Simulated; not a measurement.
**SbP5: from a guess to a relaxed structure**

Where does this trial cell of SbP5 go when cell and atoms are let free?

Method: DFT PBE, scalar-relativistic, plane waves, PAW.

## (1) Starting point

It takes space group F-43m (No. 216, cubic). The conventional cell has a = 6.793 Å, b = 6.793 Å, c = 6.793 Å, α = 90.00°, β = 90.00°, γ = 90.00°. Sb (site symmetry -43m) has 16 P at 2.77 to 2.94 Å as nearest neighbours. P (site symmetry -43m) is surrounded by 4 Sb at 2.94 Å and 12 P at 2.96 Å. P (site symmetry 3m) has 3 P at 1.50 Å as nearest neighbours.

Structure file:

```xyz
6
Lattice="0.0000 3.3964 3.3964 3.3964 0.0000 3.3964 3.3964 3.3964 0.0000" Properties=species:S:1:pos:R:3 pbc="T T T"
Sb    3.3964    3.3964    3.3964
P     5.0946    5.0946    5.0946
P     1.1682    1.1682    1.1682
P     2.2282    2.2282    1.1682
P     2.2282    1.1682    2.2282
P     1.1682    2.2282    2.2282
```

The cell is invented: random cell by space group and Wyckoff sites (F-43m, No. 216). Its size is a rough estimate.

## (2) A first look at the guess

input.yaml reads:

```yaml
crystal:
  lattice:
    - [0.0, 3.39638048, 3.39638048]
    - [3.39638048, 0.0, 3.39638048]
    - [3.39638048, 3.39638048, 0.0]
  atoms:
    - { symbol: Sb, position: [0.5, 0.5, 0.5] }
    - { symbol: P, position: [0.75, 0.75, 0.75] }
    - { symbol: P, position: [0.17197788, 0.17197788, 0.17197788] }
    - { symbol: P, position: [0.17197788, 0.17197788, 0.48406635] }
    - { symbol: P, position: [0.17197788, 0.48406635, 0.17197788] }
    - { symbol: P, position: [0.48406635, 0.17197788, 0.17197788] }
basis:
  ecutwfc: 420
kpoints:
  mp_grid: { grid: [4, 4, 4] }
hamiltonian:
  xc: pbe
scf:
  occupations: { method: gaussian, width: 0.1 }
  lower_state_search: "off"
output:
  forces: true
  stress: true
  eigenvalues: true
```

Launch:

```sh
$ dft run input.yaml --threads 1 --pin off --max-ram 2560MiB --backend cpu --events-out ev --progress --plain --runs-dir out
```

The log of the run (excerpt; [...] marks lines left out):

```text
[...]
SCF converged after 7 iterations
Free energy (F): -10207.390274 eV
[...]
E sigma→0 (E₀):  -10207.380608 eV
Entropy (-TS):   -0.019331 eV (-3.222 meV/atom)
Fermi energy:    14.875022 eV
[...]
--- Forces (eV/Å), atoms counted from 1 ---
  atom   1  Sb    -0.00000000     0.00000000     0.00000000
  atom   2  P     -0.00000000    -0.00000000     0.00000000
  atom   3  P    -51.34327539   -51.34327539   -51.34327539
  atom   4  P     51.34327539    51.34327539   -51.34327539
  atom   5  P     51.34327539   -51.34327539    51.34327539
  atom   6  P    -51.34327539    51.34327539    51.34327539
[...]
--- Stress (GPa, compression-positive) ---
      255.719545       0.000000      -0.000000
        0.000000     255.719545       0.000000
       -0.000000       0.000000     255.719545
  P = ⅓ Tr σ = 255.7195 GPa (2557.195 kbar)
--- Band table (eV; the first three rows and the last of 8) ---
  k-point 0: bands = ["-15.1536", "-15.1536", "-15.1536", "-15.1315", "-15.1315", "-11.3508", "0.4574", "1.1262", "1.1262", "1.1262", "7.1350", "8.4436", "8.4436", "8.4436", "9.3898", "9.3898", "9.5725", "11.6775", "11.6775", "11.6775", "16.1174", "16.1174", "16.1174", "16.5056", [...]
[...]
```

Run time: 3.4 s. Hardware: 1 thread of Intel Xeon at 2.70GHz, shared host; peak memory 0.33 GiB.

Read-out: pressure 255.7 GPa, largest force 88.93 eV/Å, gap on this mesh none (metal). A cheap, loose relaxation comes first.

## (3) Rough relaxation on the coarse mesh

Edit input.yaml of step 2 so:

```diff
@@ -25 +25,6 @@
   eigenvalues: true
+relax:
+  adjacent_minimum: "off"
+  f_tol: 0.04
+  max_steps: 70
+  cell: { stress_tol: 0.4 }
```

Launch:

```sh
$ dft run input.yaml --threads 1 --pin off --max-ram 2560MiB --backend cpu --events-out ev --progress --plain --runs-dir out
```

The log of the run:

```text
Warning: RAYON_NUM_THREADS=1 ignored (pool sized by the plan → 1); use --threads N
Engine: dft, x86_64-unknown-linux-gnu
Pseudopotentials: kind: paw
Pseudopotential: Sb, paw, valence charge 15, recommended cutoff 420 eV (normal), Sb.paw
Pseudopotential: P, paw, valence charge 5, recommended cutoff 420 eV (normal), P.paw
Functional definition: PBE
  parameter kappa = 0.804
  parameter beta = 0.06672455060314922
  exchange = pbe_x(kappa = kappa, mu = beta*pi^2/3)
  correlation = pbe_c(beta = beta)
Crystal: 6 atoms, lattice volume = 78.357 Å³
Basis set: ecut = 420 eV, 1471 PW (Γ), exchange–correlation on 72×72×72 points (8 copies of the dense FFT grid, shifted against one another)
Bands: 26, of which v1, the nominal top of the filled ones, is band 20 counted from 1 (19 counted from 0)
Symmetry: 24 space group operations
Space group: F-43m (ITA 216), of the structure as read, at distance tolerance 4.3e-5 Å
k-points: 8 of 64 (time reversal used)
Non-local potential: Sb, projectors of the file, l = 0: 2, l = 1: 2, l = 2: 2, l = 3: 2
Non-local potential: P, projectors of the file, l = 0: 2, l = 1: 2, l = 2: 2
PAW form: soft (Blöchl's): semilocal exchange-correlation on the pseudo side does not see the compensation charge
PAW one-centre angular grid: Sb, 590 points (default); XC on 64 Gauss nodes
PAW one-centre angular grid: P, 110 points (default); XC on 64 Gauss nodes
Initial density: superposition of atomic densities (neutral atoms: chi_scale 0, normalization atom), corrected by the library's trained network
Initial wavefunctions: pseudopotential atomic-orbital guess
Functional: x = pbe(κ = 0.804, μ = 0.2195149727645171), c = pbe(β = 0.06672455060314922)
SCF iter   1: F=—  HF=-10207.552806 eV  |F-HF|=—  |Δ(HF+E_count)|=         —  Δρ=2.93e-2  dr2=4.95e-1  ethr=1.77e-3  ⟨swp⟩=14.2  Hψ=1883  notcnv=0
preconditioner: auto → none  [insulator: Δε(μ)=0.291 eV  Ē_g=9.761 eV  σ=0.100 eV  W_gap=0.62  n_scr=14 (ndim 8)  ℏωp=22.2 eV  f_vac=0.000  D(μ)=3.44/eV (n_scr^D=26)  ε∞_Penn≈6.2]
SCF iter   2: F=—  HF=-10207.393266 eV  |F-HF|=—  |Δ(HF+E_count)|=   1.60e-1  Δρ=9.83e-3  dr2=5.23e-2  ethr=1.24e-3  ⟨swp⟩=3.5  Hψ=451  notcnv=0  defer=8
SCF iter   3: F=—  HF=-10207.390364 eV  |F-HF|=—  |Δ(HF+E_count)|=   2.90e-3  Δρ=2.16e-3  dr2=3.34e-3  ethr=1.31e-4  ⟨swp⟩=2.8  Hψ=361  notcnv=0  defer=8
SCF iter   4: F=—  HF=-10207.390194 eV  |F-HF|=—  |Δ(HF+E_count)|=   1.70e-4  Δρ=6.43e-4  dr2=1.97e-4  ethr=8.35e-6  ⟨swp⟩=3.0  Hψ=369  notcnv=0  defer=8
SCF iter   5: F=—  HF=-10207.390269 eV  |F-HF|=—  |Δ(HF+E_count)|=   7.47e-5  Δρ=1.69e-4  dr2=1.26e-5  ethr=4.92e-7  ⟨swp⟩=2.8  Hψ=370  notcnv=0  defer=8
SCF iter   6: F=—  HF=-10207.390274 eV  |F-HF|=—  |Δ(HF+E_count)|=   4.49e-6  Δρ=2.66e-5  dr2=2.58e-7  ethr=3.15e-8  ⟨swp⟩=2.5  Hψ=355  notcnv=0  defer=8
SCF iter   7: F=-10207.390274 eV  HF=-10207.390274 eV  |F-HF|=1.36e-8  |Δ(HF+E_count)|=   1.26e-7  Δρ=5.00e-6  dr2=1.74e-8  ethr=2.50e-10  ⟨swp⟩=15.0  Hψ=1379  notcnv=0
SCF 1 converged in 7 iterations: F = -10207.390274 eV  dr2 = 1.74e-8
relax step   1: F+E_penalty+E_count = -10207.39027365 eV  Δ(F+E_penalty+E_count) = +0.000e0 eV  max|allowed force component| = 5.134e1 eV/Å  Δτ_max = 0.0000 Å  P = +255.720 GPa  Ω = 78.357 Å³  (7 SCF iters, dr2 threshold 1.00e-7 eV, accepted)
Crystal: 6 atoms, lattice volume = 90.334 Å³
Basis set: ecut = 420 eV, 1807 PW (Γ), exchange–correlation on 72×72×72 points (8 copies of the dense FFT grid, shifted against one another)
Initial density: handed on by an earlier stage of this run
Initial wavefunctions: those handed on with the density
SCF iter   1: F=—  HF=-10253.763151 eV  |F-HF|=—  |Δ(HF+E_count)|=         —  Δρ=1.08e-1  dr2=2.34e1  ethr=3.10e-3  ⟨swp⟩=9.2  Hψ=1281  notcnv=0
preconditioner: auto → Kerker (q_TF=auto, 2.382 Å⁻¹)  [metal: Δε(μ)=0.042 eV  Ē_g=9.091 eV  σ=0.100 eV  W_gap=0.23  n_scr=14 (ndim 8)  ℏωp=21.4 eV  f_vac=0.001  D(μ)=5.47/eV (n_scr^D=58)]
SCF iter   2: F=—  HF=-10248.351631 eV  |F-HF|=—  |Δ(HF+E_count)|=    5.41e0  Δρ=4.71e-2  dr2=3.79e0  ethr=3.10e-3  ⟨swp⟩=4.0  Hψ=490  notcnv=0  defer=12
preconditioner: auto → none  [insulator: Δε(μ)=0.178 eV  Ē_g=9.401 eV  σ=0.100 eV  W_gap=0.71  n_scr=14 (ndim 8)  ℏωp=21.4 eV  f_vac=0.000  D(μ)=3.27/eV (n_scr^D=26)  ε∞_Penn≈6.2]
SCF iter   3: F=—  HF=-10247.177639 eV  |F-HF|=—  |Δ(HF+E_count)|=    1.17e0  Δρ=6.72e-3  dr2=5.26e-2  ethr=3.10e-3  ⟨swp⟩=4.5  Hψ=495  notcnv=0  defer=13
SCF iter   4: F=—  HF=-10247.157799 eV  |F-HF|=—  |Δ(HF+E_count)|=   1.98e-2  Δρ=2.18e-3  dr2=3.76e-3  ethr=1.32e-4  ⟨swp⟩=3.5  Hψ=430  notcnv=0  defer=11
SCF iter   5: F=—  HF=-10247.157561 eV  |F-HF|=—  |Δ(HF+E_count)|=   2.38e-4  Δρ=6.05e-4  dr2=3.15e-4  ethr=9.39e-6  ⟨swp⟩=2.8  Hψ=362  notcnv=0  defer=11
SCF iter   6: F=—  HF=-10247.157584 eV  |F-HF|=—  |Δ(HF+E_count)|=   2.31e-5  Δρ=1.25e-4  dr2=9.51e-6  ethr=7.87e-7  ⟨swp⟩=2.2  Hψ=299  notcnv=0  defer=11
SCF iter   7: F=-10247.157589 eV  HF=-10247.157590 eV  |F-HF|=1.43e-7  |Δ(HF+E_count)|=   5.97e-6  Δρ=2.57e-5  dr2=5.13e-7  ethr=1.50e-9  ⟨swp⟩=16.4  Hψ=1484  notcnv=0
SCF 2 converged in 7 iterations: F = -10247.157589 eV  dr2 = 5.13e-7
relax step   2: F+E_penalty+E_count = -10247.15758946 eV  Δ(F+E_penalty+E_count) = -3.977e1 eV  max|allowed force component| = 1.336e1 eV/Å  Δτ_max = 0.1391 Å  P = +79.866 GPa  Ω = 90.334 Å³  energy of the carried Pulay correction = -7.168e-3 eV  (7 SCF iters, dr2 threshold 6.00e-7 eV, accepted)
Crystal: 6 atoms, lattice volume = 103.854 Å³
Basis set: ecut = 420 eV, 2085 PW (Γ), exchange–correlation on 72×72×72 points (8 copies of the dense FFT grid, shifted against one another)
SCF iter   1: F=—  HF=-10254.253972 eV  |F-HF|=—  |Δ(HF+E_count)|=         —  Δρ=2.86e-2  dr2=2.29e0  ethr=3.10e-3  ⟨swp⟩=10.9  Hψ=1352  notcnv=0
preconditioner: auto → none  [insulator: Δε(μ)=0.233 eV  Ē_g=8.671 eV  σ=0.100 eV  W_gap=0.90  n_scr=14 (ndim 8)  ℏωp=20.0 eV  f_vac=0.000  D(μ)=1.52/eV (n_scr^D=8)  ε∞_Penn≈6.3]
SCF iter   2: F=—  HF=-10253.667111 eV  |F-HF|=—  |Δ(HF+E_count)|=   5.87e-1  Δρ=6.81e-3  dr2=1.10e-1  ethr=3.10e-3  ⟨swp⟩=3.4  Hψ=474  notcnv=0  defer=10
SCF iter   3: F=—  HF=-10253.630125 eV  |F-HF|=—  |Δ(HF+E_count)|=   3.70e-2  Δρ=2.27e-3  dr2=7.52e-3  ethr=2.75e-4  ⟨swp⟩=3.1  Hψ=368  notcnv=0  defer=10
SCF iter   4: F=—  HF=-10253.628468 eV  |F-HF|=—  |Δ(HF+E_count)|=   1.66e-3  Δρ=1.09e-3  dr2=1.89e-3  ethr=1.88e-5  ⟨swp⟩=1.9  Hψ=270  notcnv=0  defer=10
SCF iter   5: F=—  HF=-10253.628071 eV  |F-HF|=—  |Δ(HF+E_count)|=   3.97e-4  Δρ=2.21e-4  dr2=6.08e-5  ethr=4.72e-6  ⟨swp⟩=2.2  Hψ=296  notcnv=0  defer=10
SCF iter   6: F=—  HF=-10253.628082 eV  |F-HF|=—  |Δ(HF+E_count)|=   1.11e-5  Δρ=2.98e-5  dr2=9.88e-7  ethr=1.52e-7  ⟨swp⟩=2.0  Hψ=309  notcnv=0  defer=10
SCF iter   7: F=-10253.628082 eV  HF=-10253.628082 eV  |F-HF|=7.79e-9  |Δ(HF+E_count)|=   1.02e-7  Δρ=2.42e-6  dr2=1.15e-8  ethr=1.50e-9  ⟨swp⟩=13.2  Hψ=1194  notcnv=0
SCF 3 converged in 7 iterations: F = -10253.628082 eV  dr2 = 1.15e-8
relax step   3: F+E_penalty+E_count = -10253.62808225 eV  Δ(F+E_penalty+E_count) = -6.470e0 eV  max|allowed force component| = 6.997e0 eV/Å  Δτ_max = 0.0227 Å  P = +38.217 GPa  Ω = 103.854 Å³  energy of the carried Pulay correction = -1.414e-2 eV  (7 SCF iters, dr2 threshold 6.00e-7 eV, accepted)
[... 10 lines left out ...]
relax step   4: F+E_penalty+E_count = -10256.90429576 eV  Δ(F+E_penalty+E_count) = -3.276e0 eV  max|allowed force component| = 2.074e0 eV/Å  Δτ_max = 0.1794 Å  P = +21.068 GPa  Ω = 92.674 Å³  energy of the carried Pulay correction = -8.452e-3 eV  (6 SCF iters, dr2 threshold 6.00e-7 eV, accepted)
[... 10 lines left out ...]
relax step   5: F+E_penalty+E_count = -10258.14524275 eV  Δ(F+E_penalty+E_count) = -1.241e0 eV  max|allowed force component| = 9.946e-2 eV/Å  Δτ_max = 0.0781 Å  P = -0.894 GPa  Ω = 106.450 Å³  energy of the carried Pulay correction = -1.536e-2 eV  (6 SCF iters, dr2 threshold 6.00e-7 eV, accepted)
[... 9 lines left out ...]
relax step   6: F+E_penalty+E_count = -10258.16659548 eV  Δ(F+E_penalty+E_count) = -2.135e-2 eV  max|allowed force component| = 6.646e-2 eV/Å  Δτ_max = 0.0208 Å  P = -0.585 GPa  Ω = 104.844 Å³  energy of the carried Pulay correction = -1.461e-2 eV  (5 SCF iters, dr2 threshold 6.00e-7 eV, accepted)
[... 12 lines left out ...]
relax step   7: F+E_penalty+E_count = -10258.18392198 eV  Δ(F+E_penalty+E_count) = -1.733e-2 eV  max|allowed force component| = 2.575e-2 eV/Å  Δτ_max = 0.0403 Å  P = +0.446 GPa  Ω = 101.806 Å³  energy of the carried Pulay correction = -1.315e-2 eV  (6 SCF iters, dr2 threshold 6.00e-7 eV, accepted)
[... 11 lines left out ...]
relax step   8: F+E_penalty+E_count = -10258.18476888 eV  Δ(F+E_penalty+E_count) = -8.469e-4 eV  max|allowed force component| = 6.126e-3 eV/Å  Δτ_max = 0.0098 Å  P = -0.150 GPa  Ω = 102.193 Å³  energy of the carried Pulay correction = -1.334e-2 eV  (6 SCF iters, dr2 threshold 4.97e-7 eV, accepted)
Initial wavefunctions: pseudopotential atomic-orbital guess (no wavefunctions were taken with the density)
iter 1 solved again at ethr=1.74e-7 eV; its pass at ethr=3.10e-3 eV (dr2=6.96e-5 eV) is discarded
SCF iter   1: F=—  HF=-10258.217529 eV  |F-HF|=—  |Δ(HF+E_count)|=         —  Δρ=4.62e-4  dr2=2.62e-5  ethr=1.74e-7  ⟨swp⟩=3.6  Hψ=1771  notcnv=0
preconditioner: auto → none  [insulator: Δε(μ)=0.128 eV  Ē_g=7.756 eV  σ=0.100 eV  W_gap=0.61  n_scr=14 (ndim 8)  ℏωp=20.1 eV  f_vac=0.000  D(μ)=6.57/eV (n_scr^D=64)  ε∞_Penn≈7.7]
SCF iter   2: F=—  HF=-10258.217655 eV  |F-HF|=—  |Δ(HF+E_count)|=   1.26e-4  Δρ=2.35e-4  dr2=6.22e-6  ethr=6.54e-8  ⟨swp⟩=2.1  Hψ=333  notcnv=0
SCF iter   3: F=—  HF=-10258.217695 eV  |F-HF|=—  |Δ(HF+E_count)|=   3.97e-5  Δρ=1.43e-5  dr2=1.95e-7  ethr=1.56e-8  ⟨swp⟩=2.0  Hψ=336  notcnv=0
SCF iter   4: F=—  HF=-10258.217689 eV  |F-HF|=—  |Δ(HF+E_count)|=   5.99e-6  Δρ=4.43e-6  dr2=3.85e-8  ethr=4.87e-10  ⟨swp⟩=2.0  Hψ=317  notcnv=0
iter 5 did not close the SCF: its close was put off for the readings that it lacked (scf_convergence_deferred on its scf_iter line)
SCF iter   5: F=-10258.217689 eV  HF=-10258.217689 eV  |F-HF|=4.95e-10  |Δ(HF+E_count)|=   5.61e-9  Δρ=1.28e-6  dr2=7.28e-10  ethr=9.63e-11  ⟨swp⟩=2.0  Hψ=305  notcnv=0
SCF iter   6: F=-10258.217689 eV  HF=-10258.217689 eV  |F-HF|=4.37e-11  |Δ(HF+E_count)|=  6.88e-10  Δρ=3.33e-7  dr2=4.39e-11  ethr=1.82e-12  ⟨swp⟩=3.5  Hψ=889  notcnv=0
SCF 9 converged in 6 iterations: F = -10258.217689 eV  dr2 = 4.39e-11
relax step   9: F+E_penalty+E_count = -10258.21768861 eV  Δ(F+E_penalty+E_count) = -3.292e-2 eV  max|allowed force component| = 6.338e-3 eV/Å  Δτ_max = 0.0000 Å  P = +0.326 GPa  Ω = 102.193 Å³  stress off target by 3.26e-1 GPa  SCF on the basis re-selected at this cell (its energy is not comparable with the rows above)  (6 SCF iters)
basis re-selected at this cell: Δ(F+E_penalty+E_count) = -3.292e-2 eV, ΔP = +0.476 GPa vs the last step (what re-selecting the basis moved, of the pressure what is left beyond the Pulay correction that the steps carried, after the strain that the cell walked since its last selection, with what the two solves' SCF thresholds leave and, on support functions, any second-order correction that the steps lacked; it is no measure of the basis error at this ecutwfc). This SCF's stress stands 3.26e-1 GPa from its target on what of the cell is left free (relax.cell.stress_tol is 4.00e-1 GPa) and its largest allowed force component is 6.34e-3 eV/Å (relax.f_tol is 4.00e-2 eV/Å): within both
SCF converged after 6 iterations
Free energy (F): -10258.217689 eV
Harris-Foulkes:  -10258.217689 eV  (|F-HF|=4.37e-11)
Internal energy: -10258.184844 eV  (E = F + TS)
E sigma→0 (E₀):  -10258.201266 eV
Entropy (-TS):   -0.032845 eV (-5.474 meV/atom)
Fermi energy:    11.102292 eV
--- Per-component energies (eV) ---
  E_band       = -46.127988
  E_kinetic    = 550.788686
  E_local      = -1784.558751  (includes V_loc(G=0)·N_el)
  E_nonlocal   = 529.504366
  E_hartree    = 792.166471
  E_xc         = -443.285091
  E_vxc        = -397.252803  (∫ρ·V_xc dr)
  E_paw        = -7419.945270  (= ΣΔE_a)
  E_vpaw       = -528.942422  (= ΣTr[D̂ρ^β])
  E_aug_tail   = 0.000015  (compensation charges beyond the density's cutoff)
  E_ewald      = -2482.855270
  E_smearing   = -0.032845  (= −TS)
  E_closure    = 0.000000  (closes the sum)
  Σ components = -10258.217689   (vs F -10258.217689, Δ=0.00e0)
--- Forces (eV/Å), atoms counted from 1 ---
  atom   1  Sb    -0.00000000     0.00000000    -0.00000000
  atom   2  P      0.00000000    -0.00000000     0.00000000
  atom   3  P      0.00633845     0.00633845     0.00633845
  atom   4  P     -0.00633845    -0.00633845     0.00633845
  atom   5  P     -0.00633845     0.00633845    -0.00633845
  atom   6  P      0.00633845    -0.00633845    -0.00633845
  max |Σ_I F_I| component: 1.06e-16 eV/Å
--- Stress (GPa, compression-positive) ---
        0.326193       0.000000       0.000000
        0.000000       0.326193      -0.000000
        0.000000      -0.000000       0.326193
  P = ⅓ Tr σ = 0.3262 GPa (3.262 kbar)
--- Band table (eV; the first three rows and the last of 8) ---
  k-point 0: bands = ["-18.7315", "-18.7315", "-18.7315", "-18.7311", "-18.7311", "-4.7517", "1.1687", "2.0325", "2.0325", "2.0325", "2.7490", "3.8425", "4.6736", "4.6736", "4.6736", "7.1900", "7.1900", "7.8413", "7.8413", "7.8413", "13.5470", "13.5470", "13.5470", "14.5327", "14.5327", "14.5327"]
  k-point 1: bands = ["-18.7315", "-18.7314", "-18.7314", "-18.7310", "-18.7310", "-4.3318", "-0.4514", "1.3908", "1.7967", "1.7967", "2.7116", "4.3108", "4.9783", "4.9783", "6.5388", "6.5388", "7.0811", "9.6952", "9.9897", "9.9897", "10.9919", "11.7312", "11.7312", "14.1499", "14.1499", "14.6161"]
  k-point 2: bands = ["-18.7315", "-18.7315", "-18.7315", "-18.7308", "-18.7308", "-3.5499", "-2.0079", "1.2803", "1.6249", "1.6249", "2.1022", "4.7171", "4.7171", "5.8624", "8.2145", "8.2363", "8.2363", "8.9188", "8.9188", "10.8845", "11.4480", "12.0322", "12.0322", "12.7240", "14.2328", "14.2328"]
  k-point 7: bands = ["-18.7315", "-18.7313", "-18.7312", "-18.7310", "-18.7307", "-2.9763", "-1.5591", "-0.5817", "-0.3987", "2.3931", "2.9893", "5.0539", "5.1188", "8.2502", "8.5296", "8.6807", "8.7133", "9.0202", "9.2062", "10.4630", "10.8884", "12.4625", "12.4635", "12.8643", "12.8725", "13.1027"]
--- Relaxed structure (8 steps of the walk, 8 accepted, 1 SCFs on fresh bases) ---
  F+E_penalty+E_count = -10258.21768861 eV   max|allowed force component| = 6.338e-3 eV/Å   (the final SCF, on the basis selected at the relaxed cell)
  cell:  # Å, volume = 102.1933 Å³
    - [-1.8836426181440942e-32, 3.7107714769018263, 3.7107714769018263]
    - [3.7107714769018263, -1.4058199165304863e-33, 3.7107714769018263]
    - [3.7107714769018263, 3.7107714769018263, -7.647514258938393e-33]
  atoms:
    - { symbol: Sb, position: [0.5, 0.5, 0.5] }
    - { symbol: P, position: [0.75, 0.75, 0.75] }
    - { symbol: P, position: [0.1303184466655019, 0.1303184466655019, 0.1303184466655019] }
    - { symbol: P, position: [0.1303184466655019, 0.1303184466655019, 0.6090446600034942] }
    - { symbol: P, position: [0.1303184466655019, 0.6090446600034942, 0.1303184466655019] }
    - { symbol: P, position: [0.6090446600034942, 0.1303184466655019, 0.1303184466655019] }
```

Wall time 18 s (1 thread of Intel Xeon at 2.70GHz, shared host); peak memory 0.36 GiB.

Relaxation path:

```
step  E - E(step 1) (eV/cell)  largest force component (eV/Å)  pressure (GPa)  volume (Å³)
   1                   0.0000                         51.3433          255.72        78.36
   2                 -39.7673                         13.3648           79.87        90.33
   3                 -46.2378                          6.9970           38.22       103.85
   4                 -49.5140                          2.0736           21.07        92.67
   5                 -50.7550                          0.0995           -0.89       106.45
   6                 -50.7763                          0.0665           -0.59       104.84
   7                 -50.7936                          0.0258            0.45       101.81
   8                 -50.7945                          0.0061           -0.15       102.19
   9                 -50.8274                          0.0063            0.33       102.19
```

Step 1 is the start. Step 9 repeats the geometry before it on a plane-wave basis chosen anew for that cell, so its energy need not be comparable with the rows above.

Lengths and angles in the start's conventional setting:

|  | before | after | change |
| --- | --- | --- | --- |
| a (Å) | 6.793 | 7.422 | +9.3 % |
| b (Å) | 6.793 | 7.422 | +9.3 % |
| c (Å) | 6.793 | 7.422 | +9.3 % |
| volume (Å³/atom) | 13.06 | 17.03 | +30.4 % |
| shortest distance (Å) | 1.499 | 2.512 | +67.6 % |
| space group (0.01 Å) | F-43m | F-43m | same |

The run keeps the 24 symmetry operations of the start, so it could not have lowered the symmetry.

[end of part 1 of 3]
